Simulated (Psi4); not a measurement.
**ZrCl4 (zirconium tetrachloride): CCSD/def2-SVP (core potential)**

Aim: the energy change on altering one bond length of ZrCl4 (zirconium tetrachloride) at CCSD/def2-SVP (core potential), from 2 runs. 

The calculation is run with Psi4 1.11.

12 further runs of the same task are left out: 12 that didn't finish.

### 1 Starting point

ZrCl4 has 5 atoms, charge 0, and is taken as a singlet. SMILES: `Cl[Zr](Cl)(Cl)Cl`. Geometry: relaxed at PBE0-D4/def2-TZVP.

Bond lengths: Cl1–Zr2 2.316 Å, Zr2–Cl3 2.316 Å, Zr2–Cl4 2.316 Å, Zr2–Cl5 2.316 Å. Angles: Cl1–Zr2–Cl3 109.5°, Cl1–Zr2–Cl4 109.5°, Cl1–Zr2–Cl5 109.5°, Cl3–Zr2–Cl4 109.5°, Cl3–Zr2–Cl5 109.5°, Cl4–Zr2–Cl5 109.5°.

### 2 The energy at CCSD/def2-SVP (core potential)

The input, cl4zr.json:

```json
{
  "schema_name": "qcschema_input",
  "schema_version": 1,
  "molecule": {
    "schema_name": "qcschema_molecule",
    "schema_version": 2,
    "symbols": ["Cl", "Zr", "Cl", "Cl", "Cl"],
    "geometry": [-0.20781318, -0.43614879, 4.34979049, 3.779e-05, 0.0, -3.779e-05, 2.92038275, -2.8331152, -1.61242771, -3.93393736, -0.81273341, -1.73714964, 1.2212922, 4.0820163, -1.00017535],
    "molecular_charge": 0,
    "molecular_multiplicity": 1,
    "fix_symmetry": "c1",
    "fix_com": true,
    "fix_orientation": true
  },
  "driver": "energy",
  "model": {
    "method": "ccsd",
    "basis": "def2-SVP"
  },
  "keywords": {
    "puream": true,
    "e_convergence": 1e-09,
    "d_convergence": 1e-08,
    "scf_type": "pk",
    "num_frozen_docc": 20
  }
}
```

Started as:

```
$ psi4 --qcschema cl4zr.json -n 1 --memory 2200MB
```

stdout:

```text
[...]
    !!!  WARNING: ECP capability is in beta. Please check occupations closely.  !!!
[...]
  Running in c1 symmetry.
[...]
  Nuclear repulsion =  429.068128173606567
[...]
  Multiplicity = 1
[...]
  Nalpha       = 40
  Nbeta        = 40
[...]
    Number of basis functions: 103
[...]
   @RHF iter   1: -1884.13504612298721   -8.12417e-01   4.14735e-03 DIIS/ADIIS
[...]
   @RHF iter  12: -1884.28659232490895   -1.18234e-11   6.03820e-09 DIIS
[...]
    Orbital Energies [Eh]
    ---------------------
    Doubly Occupied:
       1A   -104.813950     2A   -104.813911     3A   -104.813909
       4A   -104.813909     5A    -10.578502     6A    -10.578499
       7A    -10.578498     8A    -10.578497     9A     -8.052343
      10A     -8.052330    11A     -8.052329    12A     -8.052328
      13A     -8.050632    14A     -8.050632    15A     -8.050622
      16A     -8.050622    17A     -8.050621    18A     -8.050613
      19A     -8.050613    20A     -8.050612    21A     -2.680659
      22A     -1.657299    23A     -1.657298    24A     -1.657298
      25A     -1.105470    26A     -1.090460    27A     -1.090458
      28A     -1.090457    29A     -0.551035    30A     -0.542995
      31A     -0.542993    32A     -0.542991    33A     -0.524012
      34A     -0.524012    35A     -0.503842    36A     -0.503841
[...]
  @RHF Final Energy: -1884.28659232490895
   => Energetics <=
    Nuclear Repulsion Energy =            429.0681281736065671
    One-Electron Energy =               -3473.9344860657183744
    Two-Electron Energy =                1160.5797655672029123
    Total Energy =                      -1884.2865923249089519
[...]
 Multipole Moments:
 ------------------------------------------------------------------------------------
     Multipole            Electronic (a.u.)      Nuclear  (a.u.)        Total (a.u.)
 ------------------------------------------------------------------------------------
 L = 1.  Multiply by 2.5417464519 to convert [e a0] to [Debye]
 Dipole X            :          0.0008569           -0.0008315            0.0000254
 Dipole Y            :         -0.0003245            0.0003213           -0.0000032
 Dipole Z            :         -0.0002418            0.0001890           -0.0000528
 Magnitude           :                                                    0.0000587
[...]
      * MP2 total energy                      = -1885.054951797341118
[...]
      * CCSD total energy                     = -1885.090667506821546
[...]
```

The result, in JSON:

```text
{
 "driver": "energy",
 "model": {
  "method": "ccsd",
  "basis": "def2-SVP"
 },
 "success": true,
 "return_result": -1885.0906675068215,
 "properties": {
  "calcinfo_nbasis": 103,
  "calcinfo_nmo": 103,
  "calcinfo_nalpha": 40,
  "calcinfo_nbeta": 40,
  "calcinfo_natom": 5,
  "nuclear_repulsion_energy": 429.06812817360657,
  "return_energy": -1885.0906675068215,
  "scf_one_electron_energy": -3473.9344860657184,
  "scf_two_electron_energy": 1160.579765567203,
  "scf_dipole_moment": [2.5356628596095998e-05, -3.193597042663865e-06, -5.282535574105407e-05],
  "scf_total_energy": -1884.286592324909,
  "scf_iterations": 12,
  "mp2_same_spin_correlation_energy": -0.22424067393230218,
  "mp2_opposite_spin_correlation_energy": -0.5441187985000315,
  "mp2_singles_energy": -1.1152967373833975e-27,
  "mp2_doubles_energy": -0.7683594724323337,
  "mp2_correlation_energy": -0.7683594724323337,
  "mp2_total_energy": -1885.0549517973411,
  "ccsd_same_spin_correlation_energy": -0.21024353380907457,
  "ccsd_opposite_spin_correlation_energy": -0.5938316481038528,
  "ccsd_singles_energy": 0.0,
  "ccsd_doubles_energy": -0.8040751819129274,
  "ccsd_correlation_energy": -0.8040751819129274,
  "ccsd_total_energy": -1885.0906675068215,
  "ccsd_iterations": 16
 }
}
```

Wall time 77 s (1 thread of AMD EPYC 7R43 (Zen 3), shared host); peak memory 0.78 GiB.

### 3 The distorted shape

The input, cl4zr.xyz:

```xyz
5
Cl4Zr
Cl     0.202322    -0.166283     2.439708
Zr     0.312312     0.064517     0.137878
Cl     1.857692    -1.434703    -0.715362
Cl    -2.081750    -0.430080    -0.919260
Cl     0.958572     2.224627    -0.391372
```

The input, cl4zr.py:

```python
import psi4

psi4.set_memory('2200 MB')
psi4.set_num_threads(1)
psi4.core.set_output_file('psi4.out', False)

with open('cl4zr.xyz') as f:
    atoms = ''.join(f.readlines()[2:])
molecule = psi4.geometry('0 1\n' + atoms + 'symmetry c1')

psi4.set_options({
    'basis': 'def2-SVP',
    'puream': True,
    'e_convergence': 1e-09,
    'd_convergence': 1e-08,
    'scf_type': 'pk',
    'num_frozen_docc': 20,
})

e = psi4.energy('ccsd', molecule=molecule)
print(f'ccsd energy: {e:.10f} Eh')
```

Started as:

```
$ python cl4zr.py
```

psi4.out:

```text
[...]
    !!!  WARNING: ECP capability is in beta. Please check occupations closely.  !!!
[...]
  Running in c1 symmetry.
[...]
  Nuclear repulsion =  414.386544987626962
[...]
  Multiplicity = 1
[...]
  Nalpha       = 40
  Nbeta        = 40
[...]
    Number of basis functions: 103
[...]
   @RHF iter   1: -1884.09376974290512   -1.02014e+00   4.38963e-03 ADIIS/DIIS
[...]
   @RHF iter  12: -1884.26781585450544   -3.25144e-11   9.53761e-09 DIIS
[...]
    Orbital Energies [Eh]
    ---------------------
    Doubly Occupied:
       1A   -104.829407     2A   -104.829377     3A   -104.829376
       4A   -104.776454     5A    -10.593752     6A    -10.593750
       7A    -10.593749     8A    -10.535689     9A     -8.067552
      10A     -8.067542    11A     -8.067541    12A     -8.065834
      13A     -8.065833    14A     -8.065832    15A     -8.065801
      16A     -8.065800    17A     -8.065789    18A     -8.009682
      19A     -8.008283    20A     -8.008283    21A     -2.707012
      22A     -1.682788    23A     -1.682787    24A     -1.672488
      25A     -1.115741    26A     -1.104417    27A     -1.104416
      28A     -1.040408    29A     -0.563088    30A     -0.556532
      31A     -0.556529    32A     -0.530903    33A     -0.530901
      34A     -0.521185    35A     -0.504544    36A     -0.504543
[...]
  @RHF Final Energy: -1884.26781585450544
   => Energetics <=
    Nuclear Repulsion Energy =            414.3865449876269622
    One-Electron Energy =               -3444.4116958609565700
    Two-Electron Energy =                1145.7573350188240511
    Total Energy =                      -1884.2678158545054430
[...]
 Multipole Moments:
 ------------------------------------------------------------------------------------
     Multipole            Electronic (a.u.)      Nuclear  (a.u.)        Total (a.u.)
 ------------------------------------------------------------------------------------
 L = 1.  Multiply by 2.5417464519 to convert [e a0] to [Debye]
 Dipole X            :          3.6088337           -2.8487163            0.7601175
 Dipole Y            :          0.7452324           -0.5882045            0.1570279
 Dipole Z            :          1.5920903           -1.2565055            0.3355848
 Magnitude           :                                                    0.8456083
[...]
      * MP2 total energy                      = -1885.030487910009924
[...]
      * CCSD total energy                     = -1885.067756289070076
```

On the terminal:

```text
ccsd energy: -1885.0677562891 Eh
```

Wall time 85 s (1 thread of AMD EPYC 7R43 (Zen 3), shared host); peak memory 0.77 GiB.

### 4 What came out

At CCSD/def2-SVP (core potential), 20 core orbitals frozen:

```
                                                           quantity           value
                                          first shape: total energy  -1885.09067 Eh
                   first shape: HOMO energy (Hartree–Fock orbitals)       -13.01 eV
                   first shape: LUMO energy (Hartree–Fock orbitals)         1.03 eV
                 first shape: HOMO–LUMO gap (Hartree–Fock orbitals)        14.04 eV
          first shape: correlation energy (20 core orbitals frozen)      -804.1 mEh
                                         first shape: T1 diagnostic           0.016
                                      distorted shape: total energy  -1885.06776 Eh
               distorted shape: HOMO energy (Hartree–Fock orbitals)       -12.12 eV
               distorted shape: LUMO energy (Hartree–Fock orbitals)         0.36 eV
             distorted shape: HOMO–LUMO gap (Hartree–Fock orbitals)        12.48 eV
      distorted shape: correlation energy (20 core orbitals frozen)      -799.9 mEh
                                     distorted shape: T1 diagnostic           0.018
energy change with the Zr2–Cl4 bond stretched from 2.316 to 2.663 Å        0.623 eV
```

**Reading.** With the Zr2–Cl4 bond stretched from 2.316 to 2.663 Å the energy rises by 0.62 eV (14.4 kcal/mol). The first shape isn't relaxed at this level, so the change isn't measured from a minimum.
